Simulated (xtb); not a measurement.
**triplet C2H8BN: GFN2-xTB (ddCOSMO dioxane, etemp 1000 K)**

Wanted: a geometry optimisation of triplet C2H8BN. 

The calculation is run with xtb 6.7.1.

4 further runs of the same task are left out: 1 that didn't finish, 3 set aside as unsound or not needed.

**1. The system as given**

The species is C2H8BN (12 atoms), meant as a triplet with charge 0. SMILES of the parent species: `BC(C)N`. Geometry: optimised at GFN2-xTB. This is one conformer, not always the lowest. The run starts from this shape.

Bond lengths: B1–C2 1.565 Å, C2–C3 1.510 Å, B1–N4 1.580 Å, C2–N4 1.485 Å, B1–H5 1.178 Å, B1–H6 1.178 Å, C2–H7 1.088 Å, C3–H8 1.088 Å, C3–H9 1.088 Å, C3–H10 1.094 Å, N4–H11 1.011 Å, N4–H12 1.012 Å. Some angles: B1–C2–C3 125.0°, B1–C2–N4 62.3°, C3–C2–N4 113.4°, C2–B1–N4 56.4°, B1–N4–C2 61.3°, B1–C2–H7 121.2°, C3–C2–H7 111.4°, N4–C2–H7 110.8°, C2–B1–H5 118.8°, C2–B1–H6 118.8°.

**2. A geometry optimisation at GFN2-xTB (ddCOSMO dioxane, etemp 1000 K)**

xtb.inp reads:

```
$opt
   microcycle=10
   maxdispl=0.1
$end
```

coord reads:

```
$coord
     -2.163479409944      1.342068375900     -0.707059926790  b
      0.689353193002      0.578278870849     -0.552574816102  c
      2.084519093552     -0.059123861261      1.853488736460  c
     -1.147625006307     -1.394997714925     -1.331956451407  n
     -2.883037985322      2.449336391090     -2.499302639551  h
     -3.355324007567      1.422988338283      1.171324061636  h
      1.992272112779      1.009075956028     -2.083430611304  h
      0.757521283496     -0.526343527766      3.353116807453  h
      3.176045690123      1.572732126124      2.461258673210  h
      3.389044280534     -1.641956573522      1.601306674855  h
     -1.013497915159     -2.038264267200     -3.125057099829  h
     -1.380280527866     -2.817918023067     -0.076862720393  h
$end
```

Started as:

```
$ xtb coord -u 2 --etemp 1000 --input xtb.inp --opt loose -v --cosmo dioxane > xtb.out
```

What it wrote:

```text
* xtb version 6.7.1
[...]
      * Solvation model:               COSMO
        Solvent                        dioxane
[...]
        Solvent mass                       8.8110E+01 g/mol
[...]
          :  # basis functions                  24          :
[...]
          :  # electrons                        24          :
[...]
          :  Hamiltonian                  GFN2-xTB          :
[...]
          :  net charge                          0          :
          :  unpaired electrons                  2          :
[...]
   *** convergence criteria satisfied after 14 iterations ***
[...]
   *** GEOMETRY OPTIMIZATION CONVERGED AFTER 17 ITERATIONS ***
[...]
   *** convergence criteria satisfied after 3 iterations ***
[...]
         ::                     SUMMARY                     ::
         :::::::::::::::::::::::::::::::::::::::::::::::::::::
         :: total energy             -12.356003169144 Eh    ::
         :: w/o Gsasa/hb/shift       -12.341418967580 Eh    ::
         :: gradient norm              0.001692451255 Eh/a0 ::
         :: HOMO-LUMO gap              5.315891969949 eV    ::
         ::.................................................::
         :: HOMO orbital eigv.        -5.346891825952 eV    ::
         :: LUMO orbital eigv.        -0.030999856003 eV    ::
         ::.................................................::
         :: SCC energy               -12.514785998890 Eh    ::
         :: -> isotropic ES            0.047240587375 Eh    ::
         :: -> anisotropic ES          0.006101804441 Eh    ::
         :: -> anisotropic XC          0.007829195430 Eh    ::
         :: -> dispersion             -0.005896671876 Eh    ::
         :: -> Gsolv                  -0.022751692045 Eh    ::
         ::    -> Gelec               -0.008167490481 Eh    ::
[...]
        13        1.0000           -0.1964947              -5.3469 (HOMO)
        14                         -0.0011392              -0.0310 (LUMO)
[...]
     #   Z          covCN         q      C6AA      α(0)
     1   5          2.658     0.078    20.488     7.622
     2   6          2.813    -0.040    28.981     8.820
     3   6          3.752    -0.107    22.597     6.779
     4   7          3.427    -0.130    23.820     7.249
     5   1          0.930    -0.216    12.094     5.438
     6   1          0.930    -0.214    11.943     5.404
     7   1          0.926     0.039     2.469     2.457
     8   1          0.924     0.059     2.213     2.327
     9   1          0.925     0.052     2.293     2.368
    10   1          0.924     0.059     2.217     2.328
    11   1          0.860     0.209     1.060     1.613
    12   1          0.860     0.213     1.044     1.601
[...]
          | TOTAL ENERGY              -12.356003169144 Eh   |
          | GRADIENT NORM               0.001692451255 Eh/α |
          | HOMO-LUMO GAP               5.315891969949 eV   |
           -------------------------------------------------
[...]
```

Standard error:

```text
normal termination of xtb
```

It took 0.99 s on 1 thread of Arm Neoverse V2, shared host.

Step by step:

```
step  energy from the first frame kept (eV)
   0                                 0.0000
   1                                -1.2087
   2                                -1.8900
   3                                -2.3408
   4                                -2.6118
   5                                -2.8351
   6                                -3.1181
   7                                -3.4829
   8                                -3.7552
   9                                -3.9968
  10                                -4.1231
  11                                -4.2129
  12                                -4.2772
  13                                -4.2907
  14                                -4.2946
  15                                -4.2961
  16                                -4.2970
```

After the run. Bond lengths: C2–C3 1.480 Å, B1–N4 1.671 Å, C2–N4 1.421 Å, B1–H5 1.192 Å, B1–H6 1.193 Å, C2–H7 1.075 Å, C3–H8 1.092 Å, C3–H9 1.089 Å, C3–H10 1.097 Å, N4–H11 1.016 Å, N4–H12 1.017 Å. Some angles: C3–C2–N4 118.6°, B1–N4–C2 119.3°, C2–C3–H8 110.2°, C2–C3–H9 111.1°, C2–C3–H10 111.7°, C3–C2–H7 121.1°, N4–C2–H7 115.9°, B1–N4–H11 102.9°, B1–N4–H12 103.5°, C2–N4–H11 110.8°.

**3. Summary of results**

At GFN2-xTB (ddCOSMO dioxane, etemp 1000 K):

```
                      quantity          value
       total energy at the end   -12.35600 Eh
                 dipole moment         5.42 D
   HOMO energy (partly filled)       -5.35 eV
                   LUMO energy       -0.03 eV
             dispersion energy  -15.48 kJ/mol
    solvent term in the energy   -59.7 kJ/mol
mean polarisability (D4 model)     54.0 bohr³
```

At the final geometry: Bond lengths: C2–C3 1.480 Å, B1–N4 1.671 Å, C2–N4 1.421 Å, B1–H5 1.192 Å, B1–H6 1.193 Å, C2–H7 1.075 Å, C3–H8 1.092 Å, C3–H9 1.089 Å, C3–H10 1.097 Å, N4–H11 1.016 Å, N4–H12 1.017 Å. Some angles: C3–C2–N4 118.6°, B1–N4–C2 119.3°, C2–C3–H8 110.2°, C2–C3–H9 111.1°, C2–C3–H10 111.7°, C3–C2–H7 121.1°, N4–C2–H7 115.9°, B1–N4–H11 102.9°, B1–N4–H12 103.5°, C2–N4–H11 110.8°. The optimisation took 17 steps and changed the energy by -4.297 eV. Bonds broke or formed on the way.
